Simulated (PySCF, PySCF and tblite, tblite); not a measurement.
# C₅H₁₄Si₂: conformers and averaged spectra

Which conformers does C₅H₁₄Si₂ (`C=C[Si@H](C)[SiH](C)C`) populate, and what do their averaged NMR parameters look like?

Programs: PySCF 2.14.0 with density-fitted response routines of our own, and tblite 0.8.0. All values are computed, except where a source is named. Atoms count from 0 throughout.

## Step 1: The molecule as given

21 atoms, charge 0, multiplicity 1; geometry from: MMFF94s geometry.

Bonds of the start (Å): C0–C1 1.35, C0–H7 1.08, C0–H8 1.08, C1–H9 1.10, C1–Si2 1.82, C3–H11 1.08, C3–H12 1.11, C3–H13 1.10, C5–H15 1.10, C5–H16 1.09, C5–H17 1.09, C6–H18 1.08, C6–H19 1.09, C6–H20 1.10, Si2–C3 1.85, Si2–H10 1.49, Si2–Si4 2.35, Si4–C5 1.86, Si4–C6 1.86, Si4–H14 1.48.

## Step 2: GFN2-xTB relaxation, conformer 1

The job: settings as JSON, then the geometry in Å.

```
{"job": {"xc": "GFN2-xTB", "basis": "xTB", "kind": "relax"}, "charge": 0, "multiplicity": 1}
C      2.461900    -2.152000    -0.089900
C      1.784800    -1.199900     0.579500
Si     0.965700     0.256900    -0.145800
C      1.603000     1.854300     0.542900
Si    -1.333700     0.131700     0.298600
C     -1.986500    -1.457300    -0.403300
C     -2.157100     1.609700    -0.473500
H      2.924500    -2.976000     0.437800
H      2.562600    -2.131100    -1.169700
H      1.713700    -1.271700     1.675300
H      1.147000     0.245100    -1.625200
H      1.101400     2.709200     0.105700
H      1.449500     1.899200     1.644700
H      2.680700     1.949000     0.357200
H     -1.541000     0.166500     1.766900
H     -1.491200    -2.319800     0.067400
H     -3.054600    -1.549500    -0.210600
H     -1.828500    -1.519900    -1.482700
H     -2.009500     1.635800    -1.547800
H     -3.231100     1.589200    -0.277700
H     -1.770700     2.547400    -0.050200
```

Command:

```
OMP_NUM_THREADS=1 python ens_run.py task.json out
```

This one command runs the whole study; its stages follow in the order run.

Output:

```text
step      E/eV     max force
  0    -577.35952    2.146
  1    -577.49767    1.287
  2    -577.52228    0.643
  3    -577.53498    0.250
  4    -577.55145    0.318
  5    -577.56012    0.332
  6    -577.56890    0.208
  7    -577.57379    0.144
  8    -577.57775    0.149
  9    -577.58086    0.158
 10    -577.58334    0.160
 11    -577.58528    0.135
 12    -577.58710    0.122
 13    -577.58882    0.099
 14    -577.59026    0.097
 15    -577.59125    0.068
 16    -577.59209    0.085
 17    -577.59322    0.095
 18    -577.59471    0.132
 19    -577.59605    0.130
 20    -577.59687    0.079
 21    -577.59741    0.052
 22    -577.59793    0.046
 23    -577.59847    0.071
 24    -577.59896    0.065
 25    -577.59939    0.048
 26    -577.59988    0.055
 27    -577.60050    0.063
 28    -577.60107    0.053
 29    -577.60143    0.035
 30    -577.60143    0.035
 31    -577.60156    0.032
 32    -577.60189    0.026
 33    -577.60196    0.027
 34    -577.60218    0.036
 35    -577.60238    0.042
 36    -577.60249    0.025
 37    -577.60261    0.025
 38    -577.60277    0.031
 39    -577.60294    0.038
 40    -577.60308    0.028
 41    -577.60322    0.025
 42    -577.60337    0.029
 43    -577.60354    0.029
 44    -577.60368    0.025
 45    -577.60376    0.020
 46    -577.60383    0.018
 47    -577.60392    0.025
 48    -577.60403    0.028
 49    -577.60415    0.028
 50    -577.60424    0.019
 51    -577.60431    0.019
 52    -577.60438    0.023
 53    -577.60446    0.022
 54    -577.60452    0.017
 55    -577.60457    0.016
 56    -577.60462    0.015
 57    -577.60468    0.023
 58    -577.60475    0.027
 59    -577.60482    0.019
 60    -577.60485    0.011
 61    -577.60488    0.012
 62    -577.60491    0.015
 63    -577.60495    0.019
 64    -577.60499    0.015
 65    -577.60501    0.008
 66    -577.60503    0.008
 67    -577.60504    0.011
 68    -577.60505    0.010
 69    -577.60507    0.011
 70    -577.60508    0.009
 71    -577.60509    0.011
 72    -577.60511    0.013
 73    -577.60512    0.009
 74    -577.60514    0.009
 75    -577.60515    0.009
 76    -577.60517    0.014
 77    -577.60519    0.016
 78    -577.60522    0.013
 79    -577.60524    0.009
 80    -577.60525    0.009
 81    -577.60527    0.013
 82    -577.60528    0.014
 83    -577.60531    0.012
 84    -577.60532    0.009
 85    -577.60534    0.011
 86    -577.60536    0.017
 87    -577.60539    0.018
 88    -577.60542    0.014
 89    -577.60546    0.017
 90    -577.60551    0.026
 91    -577.60559    0.040
 92    -577.60570    0.046
 93    -577.60584    0.035
 94    -577.60595    0.023
 95    -577.60601    0.026
 96    -577.60607    0.038
 97    -577.60616    0.040
 98    -577.60632    0.049
 99    -577.60645    0.022
100    -577.60651    0.018
101    -577.60658    0.016
102    -577.60663    0.014
103    -577.60669    0.015
104    -577.60672    0.030
105    -577.60676    0.017
106    -577.60681    0.014
107    -577.60686    0.024
108    -577.60691    0.023
109    -577.60694    0.017
110    -577.60696    0.009
111    -577.60697    0.009
112    -577.60698    0.009
113    -577.60699    0.008
114    -577.60701    0.009
115    -577.60702    0.010
116    -577.60705    0.015
117    -577.60709    0.020
118    -577.60713    0.030
119    -577.60718    0.019
120    -577.60721    0.011
121    -577.60723    0.009
122    -577.60724    0.008
123    -577.60726    0.016
124    -577.60726    0.009
125    -577.60727    0.007
126    -577.60728    0.007
127    -577.60728    0.005
128    -577.60729    0.005
129    -577.60729    0.006
130    -577.60730    0.008
131    -577.60731    0.008
132    -577.60732    0.007
133    -577.60732    0.008
134    -577.60733    0.006
135    -577.60734    0.006
136    -577.60734    0.006
137    -577.60735    0.005
138    -577.60736    0.007
139    -577.60737    0.007
140    -577.60737    0.007
141    -577.60738    0.006
142    -577.60739    0.007
143    -577.60739    0.008
144    -577.60740    0.009
145    -577.60741    0.008
146    -577.60741    0.005
147    -577.60742    0.005
148    -577.60742    0.007
149    -577.60743    0.005
150    -577.60743    0.007
151    -577.60744    0.005
152    -577.60744    0.005
153    -577.60745    0.005
154    -577.60745    0.007
155    -577.60746    0.007
156    -577.60747    0.006
157    -577.60747    0.006
158    -577.60748    0.006
159    -577.60748    0.005
160    -577.60749    0.007
161    -577.60749    0.006
162    -577.60750    0.004
163    -577.60750    0.004
```

It took 3.3 s on 1 thread of AMD EPYC, shared host.

Relaxing gained 0.248 eV and moved the atoms by 0.22 Å on average (rms).

GFN2-xTB relaxation, conformer 2:

The job: settings as JSON, then the geometry in Å.

```
{"job": {"xc": "GFN2-xTB", "basis": "xTB", "kind": "relax"}, "charge": 0, "multiplicity": 1}
C      2.222200     1.997000    -0.343700
C      1.564600     0.898400    -0.745900
Si     1.040400    -0.485500     0.365800
C      1.468600    -2.128200    -0.353000
Si    -1.289200    -0.376300     0.620400
C     -2.070200    -0.546100    -1.062600
C     -1.721300     1.239300     1.412400
H      2.503500     2.765500    -1.060600
H      2.486600     2.179400     0.696000
H      1.326100     0.755400    -1.782100
H      1.659900    -0.321500     1.697000
H      2.548900    -2.236500    -0.466200
H      1.132800    -2.946900     0.319700
H      1.013700    -2.288500    -1.328800
H     -1.734200    -1.491500     1.481300
H     -3.159300    -0.508900    -0.974700
H     -1.750900     0.263900    -1.727700
H     -1.797100    -1.502300    -1.529200
H     -2.804000     1.322500     1.568400
H     -1.242200     1.334400     2.403800
H     -1.407800     2.093300     0.809200
```

Output:

```text
step      E/eV     max force
  0    -577.37484    1.797
  1    -577.50049    1.043
  2    -577.52253    0.642
  3    -577.53495    0.254
  4    -577.55258    0.326
  5    -577.56142    0.309
  6    -577.57008    0.185
  7    -577.57471    0.142
  8    -577.57874    0.156
  9    -577.58183    0.138
 10    -577.58424    0.137
 11    -577.58607    0.117
 12    -577.58781    0.124
 13    -577.58944    0.095
 14    -577.59070    0.074
 15    -577.59144    0.056
 16    -577.59202    0.061
 17    -577.59276    0.068
 18    -577.59367    0.095
 19    -577.59444    0.082
 20    -577.59494    0.042
 21    -577.59530    0.042
 22    -577.59565    0.046
 23    -577.59598    0.042
 24    -577.59624    0.035
 25    -577.59624    0.035
 26    -577.59637    0.026
 27    -577.59684    0.043
 28    -577.59694    0.040
 29    -577.59716    0.053
 30    -577.59757    0.065
 31    -577.59782    0.045
 32    -577.59805    0.036
 33    -577.59823    0.032
 34    -577.59842    0.039
 35    -577.59865    0.034
 36    -577.59891    0.050
 37    -577.59916    0.052
 38    -577.59938    0.036
 39    -577.59958    0.029
 40    -577.59977    0.035
 41    -577.59995    0.045
 42    -577.60011    0.038
 43    -577.60027    0.029
 44    -577.60042    0.030
 45    -577.60057    0.030
 46    -577.60068    0.029
 47    -577.60078    0.023
 48    -577.60090    0.027
 49    -577.60104    0.028
 50    -577.60117    0.035
 51    -577.60127    0.025
 52    -577.60131    0.014
 53    -577.60134    0.011
 54    -577.60137    0.012
 55    -577.60139    0.011
 56    -577.60141    0.010
 57    -577.60143    0.011
 58    -577.60146    0.011
 59    -577.60149    0.013
 60    -577.60152    0.014
 61    -577.60156    0.015
 62    -577.60159    0.011
 63    -577.60161    0.012
 64    -577.60164    0.012
 65    -577.60168    0.025
 66    -577.60175    0.034
 67    -577.60183    0.033
 68    -577.60190    0.020
 69    -577.60194    0.015
 70    -577.60196    0.011
 71    -577.60198    0.016
 72    -577.60201    0.012
 73    -577.60203    0.011
 74    -577.60205    0.011
 75    -577.60207    0.015
 76    -577.60208    0.014
 77    -577.60210    0.009
 78    -577.60210    0.006
 79    -577.60211    0.005
 80    -577.60211    0.009
 81    -577.60212    0.012
 82    -577.60213    0.011
 83    -577.60214    0.008
 84    -577.60215    0.006
 85    -577.60216    0.009
 86    -577.60217    0.013
 87    -577.60219    0.016
 88    -577.60221    0.013
 89    -577.60222    0.008
 90    -577.60223    0.006
 91    -577.60223    0.008
 92    -577.60224    0.009
 93    -577.60225    0.008
 94    -577.60225    0.008
 95    -577.60226    0.008
 96    -577.60227    0.007
 97    -577.60227    0.010
 98    -577.60229    0.011
 99    -577.60230    0.008
100    -577.60231    0.006
101    -577.60231    0.006
102    -577.60232    0.011
103    -577.60233    0.012
104    -577.60235    0.010
105    -577.60236    0.008
106    -577.60237    0.008
107    -577.60238    0.011
108    -577.60241    0.017
109    -577.60245    0.020
110    -577.60249    0.016
111    -577.60253    0.017
112    -577.60257    0.020
113    -577.60264    0.030
114    -577.60272    0.032
115    -577.60278    0.021
116    -577.60280    0.016
117    -577.60280    0.021
118    -577.60282    0.009
119    -577.60283    0.007
120    -577.60286    0.011
121    -577.60288    0.013
122    -577.60290    0.011
123    -577.60292    0.011
124    -577.60296    0.011
125    -577.60300    0.012
126    -577.60304    0.013
127    -577.60307    0.013
128    -577.60311    0.012
129    -577.60314    0.026
130    -577.60318    0.017
131    -577.60322    0.015
132    -577.60327    0.013
133    -577.60329    0.008
134    -577.60333    0.008
135    -577.60334    0.013
136    -577.60335    0.009
137    -577.60336    0.009
138    -577.60338    0.010
139    -577.60340    0.015
140    -577.60342    0.016
141    -577.60344    0.012
142    -577.60345    0.008
143    -577.60346    0.007
144    -577.60346    0.005
145    -577.60347    0.004
```

Run time: 3.1 s. Hardware: 1 thread of AMD EPYC, shared host.

Gain 0.229 eV; displacement 0.19 Å root mean square.

## Step 3: GFN2-xTB relaxation, conformer 3

The job: settings as JSON, then the geometry in Å.

```
{"job": {"xc": "GFN2-xTB", "basis": "xTB", "kind": "relax"}, "charge": 0, "multiplicity": 1}
C      3.074800     1.062100     1.172100
C      2.076600     0.882600     0.275300
Si     0.895700    -0.525000     0.292600
C      0.949200    -1.470200    -1.304500
Si    -1.278500     0.318000     0.558000
C     -2.461400    -1.109600     0.587900
C     -1.631800     1.466600    -0.867100
H      3.735300     1.926900     1.095800
H      3.249800     0.378800     2.000900
H      1.943700     1.588300    -0.520100
H      1.183400    -1.428900     1.428000
H      0.232800    -2.310900    -1.286700
H      0.711600    -0.842100    -2.147000
H      1.950600    -1.901900    -1.459300
H     -1.370500     1.080500     1.832900
H     -3.488500    -0.758700     0.731000
H     -2.414900    -1.683700    -0.334800
H     -2.232900    -1.793300     1.419000
H     -0.929500     2.304700    -0.878600
H     -1.560200     0.945700    -1.818300
H     -2.644400     1.887000    -0.777600
```

Output:

```text
step      E/eV     max force
  0    -577.35838    2.286
  1    -577.48444    1.637
  2    -577.51734    0.410
  3    -577.52820    0.260
  4    -577.54551    0.240
  5    -577.55246    0.230
  6    -577.56073    0.162
  7    -577.56461    0.130
  8    -577.56815    0.128
  9    -577.57084    0.139
 10    -577.57305    0.140
 11    -577.57491    0.122
 12    -577.57680    0.094
 13    -577.57852    0.090
 14    -577.57970    0.067
 15    -577.58033    0.055
 16    -577.58081    0.056
 17    -577.58149    0.067
 18    -577.58234    0.096
 19    -577.58309    0.084
 20    -577.58356    0.047
 21    -577.58388    0.048
 22    -577.58419    0.045
 23    -577.58452    0.044
 24    -577.58481    0.038
 25    -577.58481    0.038
 26    -577.58496    0.030
 27    -577.58546    0.038
 28    -577.58556    0.037
 29    -577.58592    0.034
 30    -577.58617    0.065
 31    -577.58651    0.048
 32    -577.58679    0.042
 33    -577.58700    0.032
 34    -577.58718    0.035
 35    -577.58741    0.042
 36    -577.58771    0.056
 37    -577.58805    0.047
 38    -577.58835    0.042
 39    -577.58860    0.036
 40    -577.58882    0.042
 41    -577.58905    0.040
 42    -577.58927    0.043
 43    -577.58946    0.030
 44    -577.58965    0.036
 45    -577.58985    0.034
 46    -577.59004    0.039
 47    -577.59019    0.034
 48    -577.59034    0.028
 49    -577.59051    0.036
 50    -577.59070    0.034
 51    -577.59083    0.029
 52    -577.59089    0.018
 53    -577.59093    0.013
 54    -577.59096    0.015
 55    -577.59098    0.013
 56    -577.59100    0.012
 57    -577.59102    0.015
 58    -577.59104    0.016
 59    -577.59107    0.014
 60    -577.59110    0.016
 61    -577.59113    0.017
 62    -577.59116    0.016
 63    -577.59119    0.016
 64    -577.59121    0.015
 65    -577.59125    0.020
 66    -577.59131    0.032
 67    -577.59138    0.036
 68    -577.59144    0.026
 69    -577.59148    0.011
 70    -577.59150    0.009
 71    -577.59152    0.013
 72    -577.59154    0.016
 73    -577.59157    0.015
 74    -577.59159    0.011
 75    -577.59162    0.011
 76    -577.59164    0.011
 77    -577.59166    0.014
 78    -577.59167    0.011
 79    -577.59168    0.007
 80    -577.59169    0.010
 81    -577.59171    0.013
 82    -577.59173    0.014
 83    -577.59175    0.014
 84    -577.59177    0.010
 85    -577.59179    0.013
 86    -577.59182    0.017
 87    -577.59186    0.018
 88    -577.59192    0.023
 89    -577.59197    0.020
 90    -577.59200    0.016
 91    -577.59202    0.012
 92    -577.59204    0.011
 93    -577.59206    0.012
 94    -577.59208    0.011
 95    -577.59209    0.012
 96    -577.59211    0.013
 97    -577.59212    0.012
 98    -577.59215    0.014
 99    -577.59217    0.013
100    -577.59219    0.014
101    -577.59221    0.012
102    -577.59224    0.018
103    -577.59228    0.020
104    -577.59231    0.014
105    -577.59233    0.012
106    -577.59235    0.010
107    -577.59237    0.016
108    -577.59241    0.021
109    -577.59247    0.020
110    -577.59252    0.019
111    -577.59257    0.021
112    -577.59263    0.022
113    -577.59271    0.024
114    -577.59279    0.015
115    -577.59283    0.016
116    -577.59285    0.014
117    -577.59287    0.015
118    -577.59290    0.013
119    -577.59291    0.009
120    -577.59292    0.008
121    -577.59294    0.013
122    -577.59296    0.015
123    -577.59299    0.016
124    -577.59302    0.017
125    -577.59306    0.014
126    -577.59309    0.012
127    -577.59311    0.013
128    -577.59313    0.022
129    -577.59316    0.016
130    -577.59319    0.016
131    -577.59324    0.012
132    -577.59326    0.008
133    -577.59328    0.009
134    -577.59329    0.009
135    -577.59330    0.009
136    -577.59331    0.006
137    -577.59332    0.007
138    -577.59333    0.008
139    -577.59334    0.009
140    -577.59336    0.009
141    -577.59337    0.009
142    -577.59338    0.004
```

Run time: 3.1 s. Hardware: 1 thread of AMD EPYC, shared host.

Relaxing gained 0.235 eV and moved the atoms by 0.18 Å on average (rms).

GFN2-xTB relaxation, conformer 4:

The job: settings as JSON, then the geometry in Å.

```
{"job": {"xc": "GFN2-xTB", "basis": "xTB", "kind": "relax"}, "charge": 0, "multiplicity": 1}
C      2.828700     0.877200    -0.884600
C      1.826900     1.352400    -0.120700
Si     0.621600     0.342000     0.833400
C      1.371600    -1.125100     1.634000
Si    -1.077400    -0.379300    -0.602600
C     -1.814900     1.099900    -1.453000
C     -2.335600    -1.297300     0.382700
H      3.495900     1.570800    -1.391700
H      3.003900    -0.184600    -1.032000
H      1.699500     2.419200     0.006600
H     -0.010300     1.214800     1.860000
H      0.627700    -1.695200     2.224000
H      1.801900    -1.816800     0.918200
H      2.174500    -0.835400     2.327300
H     -0.492700    -1.282800    -1.625400
H     -2.613800     0.803000    -2.121300
H     -2.235500     1.804900    -0.722800
H     -1.060700     1.633900    -2.037000
H     -1.894400    -2.168100     0.886300
H     -2.773400    -0.662700     1.165800
H     -3.152600    -1.653700    -0.247500
```

Output:

```text
step      E/eV     max force
  0    -577.33015    2.021
  1    -577.47755    1.093
  2    -577.50111    0.707
  3    -577.51510    0.322
  4    -577.53779    0.428
  5    -577.54879    0.391
  6    -577.56050    0.224
  7    -577.56647    0.194
  8    -577.57139    0.195
  9    -577.57506    0.139
 10    -577.57762    0.124
 11    -577.57919    0.092
 12    -577.58057    0.105
 13    -577.58215    0.108
 14    -577.58368    0.097
 15    -577.58474    0.054
 16    -577.58547    0.063
 17    -577.58632    0.070
 18    -577.58739    0.099
 19    -577.58835    0.090
 20    -577.58898    0.049
 21    -577.58941    0.050
 22    -577.58983    0.049
 23    -577.59029    0.065
 24    -577.59074    0.057
 25    -577.59124    0.054
 26    -577.59193    0.064
 27    -577.59279    0.063
 28    -577.59349    0.045
 29    -577.59387    0.037
 30    -577.59387    0.037
 31    -577.59401    0.035
 32    -577.59466    0.036
 33    -577.59479    0.034
 34    -577.59508    0.030
 35    -577.59520    0.043
 36    -577.59533    0.027
 37    -577.59544    0.028
 38    -577.59553    0.027
 39    -577.59562    0.028
 40    -577.59574    0.025
 41    -577.59588    0.034
 42    -577.59602    0.028
 43    -577.59613    0.025
 44    -577.59623    0.025
 45    -577.59634    0.027
 46    -577.59644    0.028
 47    -577.59653    0.022
 48    -577.59663    0.021
 49    -577.59675    0.035
 50    -577.59692    0.048
 51    -577.59707    0.040
 52    -577.59716    0.021
 53    -577.59723    0.021
 54    -577.59729    0.022
 55    -577.59736    0.029
 56    -577.59742    0.025
 57    -577.59748    0.019
 58    -577.59753    0.018
 59    -577.59759    0.023
 60    -577.59764    0.021
 61    -577.59768    0.014
 62    -577.59771    0.016
 63    -577.59774    0.017
 64    -577.59779    0.020
 65    -577.59783    0.018
 66    -577.59786    0.015
 67    -577.59788    0.016
 68    -577.59791    0.016
 69    -577.59796    0.020
 70    -577.59802    0.020
 71    -577.59808    0.016
 72    -577.59811    0.019
 73    -577.59815    0.019
 74    -577.59820    0.022
 75    -577.59828    0.030
 76    -577.59836    0.034
 77    -577.59844    0.029
 78    -577.59850    0.020
 79    -577.59854    0.015
 80    -577.59858    0.019
 81    -577.59863    0.028
 82    -577.59871    0.033
 83    -577.59880    0.031
 84    -577.59890    0.026
 85    -577.59902    0.033
 86    -577.59919    0.051
 87    -577.59942    0.065
 88    -577.59973    0.066
 89    -577.60011    0.052
 90    -577.60055    0.047
 91    -577.60109    0.071
 92    -577.60101    0.167
 93    -577.60220    0.117
 94    -577.60284    0.073
 95    -577.60363    0.079
 96    -577.60396    0.070
 97    -577.60432    0.053
 98    -577.60468    0.058
 99    -577.60484    0.034
100    -577.60502    0.025
101    -577.60517    0.025
102    -577.60522    0.024
103    -577.60527    0.020
104    -577.60532    0.016
105    -577.60536    0.016
106    -577.60541    0.014
107    -577.60547    0.014
108    -577.60552    0.013
109    -577.60555    0.012
110    -577.60559    0.012
111    -577.60562    0.016
112    -577.60565    0.014
113    -577.60569    0.014
114    -577.60573    0.014
115    -577.60578    0.015
116    -577.60583    0.017
117    -577.60589    0.020
118    -577.60596    0.019
119    -577.60606    0.024
120    -577.60621    0.024
121    -577.60637    0.030
122    -577.60652    0.031
123    -577.60662    0.024
124    -577.60672    0.019
125    -577.60679    0.015
126    -577.60686    0.017
127    -577.60692    0.016
128    -577.60698    0.020
129    -577.60707    0.024
130    -577.60717    0.022
131    -577.60725    0.016
132    -577.60730    0.014
133    -577.60733    0.012
134    -577.60736    0.012
135    -577.60740    0.013
136    -577.60743    0.012
137    -577.60745    0.013
138    -577.60748    0.014
139    -577.60753    0.015
140    -577.60759    0.021
141    -577.60766    0.023
142    -577.60772    0.017
143    -577.60777    0.016
144    -577.60782    0.017
145    -577.60787    0.023
146    -577.60793    0.024
147    -577.60800    0.018
148    -577.60804    0.011
149    -577.60806    0.011
150    -577.60808    0.008
151    -577.60809    0.009
152    -577.60810    0.009
153    -577.60811    0.009
154    -577.60812    0.010
155    -577.60813    0.007
156    -577.60813    0.006
157    -577.60814    0.006
158    -577.60814    0.005
159    -577.60815    0.005
160    -577.60815    0.002
```

Wall time 3.4 s (1 thread of AMD EPYC, shared host).

The energy fell by 0.278 eV, and the atoms moved 0.31 Å (root mean square).

[end of part 1 of 4]
